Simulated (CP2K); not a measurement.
# PBE/TZV2P-MOLOPT-PBE-GTH (core potential) run of CH4F2Si (SMILES C[SiH](F)F)

What is the energy change on altering one bond length of CH4F2Si at PBE/TZV2P-MOLOPT-PBE-GTH (core potential)? 

The results are computed with CP2K 2026.2.

### Step 1. The structure to begin with

The species is CH4F2Si (8 atoms), meant as a singlet with charge 0. As SMILES, `C[SiH](F)F`. Geometry: relaxed at PBE0-D4/def2-TZVP.

Bond lengths: C1–Si2 1.840 Å, Si2–F3 1.591 Å, Si2–F4 1.591 Å, C1–H5 1.092 Å, C1–H6 1.093 Å, C1–H7 1.093 Å, Si2–H8 1.477 Å. Some angles: C1–Si2–F3 109.8°, C1–Si2–F4 109.8°, F3–Si2–F4 106.8°, C1–Si2–H8 114.8°, F3–Si2–H8 107.6°, F4–Si2–H8 107.6°, Si2–C1–H5 110.7°, Si2–C1–H6 110.6°, Si2–C1–H7 110.6°, H5–C1–H6 108.3°.

### Step 2. A single-point energy at PBE/TZV2P-MOLOPT-PBE-GTH (core potential)

calc.inp reads:

```
&GLOBAL
   PROJECT calc
   RUN_TYPE ENERGY
   PRINT_LEVEL MEDIUM
&END GLOBAL

&FORCE_EVAL
   METHOD QUICKSTEP
   &DFT
      BASIS_SET_FILE_NAME BASIS_MOLOPT_UZH
      POTENTIAL_FILE_NAME POTENTIAL_UZH
      ! Quickstep
      &QS
         METHOD GPW
         EPS_DEFAULT 1.0E-10
      &END QS
      ! plane-wave cutoff in Ry
      &MGRID
         CUTOFF 400
         REL_CUTOFF 50
         NGRIDS 4
      &END MGRID
      &POISSON
         PERIODIC NONE
         POISSON_SOLVER MULTIPOLE
      &END POISSON
      &SCF
         SCF_GUESS ATOMIC
         EPS_SCF 1.0E-06
         MAX_SCF 100
         ADDED_MOS 3
         &DIAGONALIZATION
            ALGORITHM STANDARD
         &END DIAGONALIZATION
         &MIXING
            METHOD BROYDEN_MIXING
            ALPHA 0.3
            NBUFFER 8
         &END MIXING
      &END SCF
      &XC
         &XC_FUNCTIONAL PBE
         &END XC_FUNCTIONAL
      &END XC
      ! extra output
      &PRINT
         &MOMENTS
            PERIODIC F
            REFERENCE COM
            MAX_MOMENT 1
         &END MOMENTS
         &MO ON
            ENERGIES T
            OCCUPATION_NUMBERS T
            NDIGITS 6
            &EACH
               QS_SCF 0
            &END EACH
            ADD_LAST NUMERIC
         &END MO
         &HIRSHFELD OFF
         &END HIRSHFELD
      &END PRINT
   &END DFT
   &SUBSYS
      &CELL
         ABC 10.4 10.4 9.6
         PERIODIC NONE
      &END CELL
      &COORD
         C      4.593150     6.178150     4.463500
         Si     5.309550     4.521250     4.818800
         F      6.896550     4.618150     4.864900
         F      4.944850     3.512550     3.644200
         H      4.966850     6.565450     3.512800
         H      4.857550     6.887450     5.251500
         H      3.503450     6.120850     4.406800
         H      4.862150     3.910750     6.087200
      &END COORD
      &KIND C
         BASIS_SET TZV2P-MOLOPT-PBE-GTH-q4
         POTENTIAL GTH-PBE-q4
      &END KIND
      &KIND Si
         BASIS_SET TZV2P-MOLOPT-PBE-GTH-q4
         POTENTIAL GTH-PBE-q4
      &END KIND
      &KIND F
         BASIS_SET TZV2P-MOLOPT-PBE-GTH-q7
         POTENTIAL GTH-PBE-q7
      &END KIND
      &KIND H
         BASIS_SET TZV2P-MOLOPT-PBE-GTH-q1
         POTENTIAL GTH-PBE-q1
      &END KIND
   &END SUBSYS
&END FORCE_EVAL
```

Command:

```bash
$ OMP_NUM_THREADS=1 cp2k.psmp -i calc.inp > calc.out 2>&1
```

Standard output:

```text
CP2K| version string:                                       CP2K version 2026.2
[...]
 GLOBAL| Method name                                                        CP2K
[...]
 GLOBAL| Run type                                                         ENERGY
[...]
 DFT| Spin restricted Kohn-Sham (RKS) calculation                            RKS
 DFT| Multiplicity                                                             1
[...]
 DFT| Charge                                                                   0
[...]
 FUNCTIONAL| PBE:
 QS| Method:                                                                 GPW
[...]
 QS| Density cutoff [a.u.]:                                                200.0
[...]
 QS| Relative density cutoff [a.u.]:                                        25.0
[...]
                             - Atoms:                                          8
[...]
                             - Spherical basis functions:                    172
[...]
 Number of electrons:                                                         26
[...]
     1 NoMix/Diag. 0.30E+00    1.1     0.81793024       -60.1986348207 -6.02E+01
[...]
    21 Broy./Diag. 0.30E+00    1.4     0.00000095       -60.6193585044 -1.53E-06
  *** SCF run converged in    21 steps ***
[...]
  Overlap energy of the core charge distribution:               0.00000092763287
  Self energy of the core charge distribution:               -157.92188496762464
  Core Hamiltonian energy:                                     44.85663009854819
  Hartree energy:                                              66.26184277180896
  Exchange-correlation energy:                                -13.81594733478357
  Total energy:                                               -60.61935850441818
[...]
                     Mulliken Population Analysis
 #  Atom  Element  Kind  Atomic population                           Net charge
       1     C        1          4.053920                             -0.053920
       2     Si       2          3.120515                              0.879485
       3     F        3          7.369308                             -0.369308
       4     F        3          7.369586                             -0.369586
       5     H        4          0.989695                              0.010305
       6     H        4          0.999371                              0.000629
       7     H        4          0.999597                              0.000403
       8     H        4          1.098008                             -0.098008
 # Total charge                             26.000000                 -0.000000
[...]
  Dipole moment [Debye]
    X= -0.1275583E+01 Y=  0.1571847E+01 Z=  0.6211324E+00  Total=      2.1174560
 ENERGY| Total FORCE_EVAL ( QS ) energy [hartree]            -60.619358504418180
[...]
```

It took 29 s on 1 thread of Arm Neoverse V2, shared host; peak memory 1.4 GiB.

### Step 3. The distorted shape at the same level

gas.inp reads:

```
&GLOBAL
   PROJECT_NAME gas
   RUN_TYPE ENERGY
   PRINT_LEVEL MEDIUM
&END GLOBAL

&FORCE_EVAL
   METHOD QUICKSTEP
   &DFT
      BASIS_SET_FILE_NAME BASIS_MOLOPT_UZH
      POTENTIAL_FILE_NAME POTENTIAL_UZH
      &QS
         METHOD GPW
         EPS_DEFAULT 1.0E-10
      &END QS
      # plane-wave cutoff in Ry
      &MGRID
         CUTOFF 400
         REL_CUTOFF 50
         NGRIDS 4
      &END MGRID
      &POISSON
         PERIODIC NONE
         POISSON_SOLVER MULTIPOLE
      &END POISSON
      # SCF settings
      &SCF
         SCF_GUESS ATOMIC
         EPS_SCF 1.0E-06
         MAX_SCF 50
         &OT
            MINIMIZER CG
            PRECONDITIONER FULL_ALL
         &END OT
         &OUTER_SCF
            EPS_SCF 1.0E-06
            MAX_SCF 10
         &END OUTER_SCF
      &END SCF
      &XC
         &XC_FUNCTIONAL PBE
         &END XC_FUNCTIONAL
      &END XC
      # extra output
      &PRINT
         &MOMENTS
            PERIODIC F
            REFERENCE COM
            MAX_MOMENT 1
         &END MOMENTS
         &MO_CUBES
            NLUMO 1
            NHOMO -1
            WRITE_CUBE F
         &END MO_CUBES
         &HIRSHFELD OFF
         &END HIRSHFELD
      &END PRINT
   &END DFT
   &SUBSYS
      # box in angstrom
      &CELL
         ABC 10.6 10.9 9.7
         PERIODIC NONE
      &END CELL
      &COORD
         C     -0.602015     1.378759    -0.281288
         Si     0.329300    -0.775200     0.180600
         F      1.916300    -0.678300     0.226700
         F     -0.035400    -1.783900    -0.994000
         H     -0.228315     1.766059    -1.231988
         H     -0.337615     2.088059     0.506712
         H     -1.691715     1.321459    -0.337988
         H     -0.118100    -1.385700     1.449000
      &END COORD
      &TOPOLOGY
         &CENTER_COORDINATES
         &END CENTER_COORDINATES
      &END TOPOLOGY
      &KIND C
         BASIS_SET TZV2P-MOLOPT-PBE-GTH-q4
         POTENTIAL GTH-PBE-q4
      &END KIND
      &KIND Si
         BASIS_SET TZV2P-MOLOPT-PBE-GTH-q4
         POTENTIAL GTH-PBE-q4
      &END KIND
      &KIND F
         BASIS_SET TZV2P-MOLOPT-PBE-GTH-q7
         POTENTIAL GTH-PBE-q7
      &END KIND
      &KIND H
         BASIS_SET TZV2P-MOLOPT-PBE-GTH-q1
         POTENTIAL GTH-PBE-q1
      &END KIND
   &END SUBSYS
&END FORCE_EVAL
```

Command:

```bash
$ OMP_NUM_THREADS=1 cp2k.psmp -i gas.inp -o gas.out
```

Standard output:

```text
CP2K| version string:                                       CP2K version 2026.2
[...]
 GLOBAL| Method name                                                        CP2K
[...]
 GLOBAL| Run type                                                         ENERGY
[...]
 DFT| Spin restricted Kohn-Sham (RKS) calculation                            RKS
 DFT| Multiplicity                                                             1
[...]
 DFT| Charge                                                                   0
[...]
 FUNCTIONAL| PBE:
 QS| Method:                                                                 GPW
[...]
 QS| Density cutoff [a.u.]:                                                200.0
[...]
 QS| Relative density cutoff [a.u.]:                                        25.0
[...]
                             - Atoms:                                          8
[...]
                             - Spherical basis functions:                    172
[...]
 Number of electrons:                                                         26
[...]
     1 OT CG       0.15E+00    1.2     0.14087869       -58.1640512094 -5.82E+01
[...]
    22 OT CG       0.11E+00    1.3     0.00000069       -60.5693506084 -2.12E-10
  *** SCF run converged in    22 steps ***
[...]
  Overlap energy of the core charge distribution:               0.00000092588894
  Self energy of the core charge distribution:               -157.92188496762464
  Core Hamiltonian energy:                                     44.54185164899147
  Hartree energy:                                              66.51117074868715
  Exchange-correlation energy:                                -13.70048896433793
  Total energy:                                               -60.56935060839500
[...]
                     Mulliken Population Analysis
 #  Atom  Element  Kind  Atomic population                           Net charge
       1     C        1          4.201865                             -0.201865
       2     Si       2          3.046812                              0.953188
       3     F        3          7.338887                             -0.338887
       4     F        3          7.339330                             -0.339330
       5     H        4          0.998972                              0.001028
       6     H        4          1.001130                             -0.001130
       7     H        4          1.001329                             -0.001329
       8     H        4          1.071674                             -0.071674
 # Total charge                             26.000000                 -0.000000
[...]
  Dipole moment [Debye]
    X= -0.9810251E+00 Y=  0.8403411E+00 Z=  0.8156019E+00  Total=      1.5276747
[...]
 WARNING : did not converge in ot_eigensolver
 number of iterations          299  exceeded maximum
 current gradient / target gradient   6.9413299564687232E-005  /    1.0000000000000001E-005
[...]
 HOMO - LUMO gap [eV] :    6.042257
 ENERGY| Total FORCE_EVAL ( QS ) energy [hartree]            -60.569350608394998
[...]
```

Run time: 46 s. Hardware: 1 thread of Arm Neoverse V2, shared host; peak memory 0.84 GiB.

### Step 4. Summary of results

At PBE/TZV2P-MOLOPT-PBE-GTH (core potential):

| quantity | value |
| --- | --- |
| first shape: total energy | -60.61936 Eh |
| first shape: dipole moment | 2.12 D |
| first shape: HOMO energy | -7.93 eV |
| first shape: LUMO energy | 0.00 eV |
| first shape: HOMO–LUMO gap | 7.93 eV |
| distorted shape: total energy | -60.56935 Eh |
| distorted shape: dipole moment | 1.53 D |
| distorted shape: HOMO energy | -7.09 eV |
| distorted shape: LUMO energy | -1.05 eV |
| distorted shape: HOMO–LUMO gap | 6.04 eV |
| energy change with the C1–Si2 bond stretched from 1.840 to 2.392 Å | 1.361 eV |

What this shows: With the C1–Si2 bond stretched from 1.840 to 2.392 Å the energy rises by 1.36 eV (131 kJ/mol). The first shape isn't relaxed at this level, so the change isn't measured from a minimum.
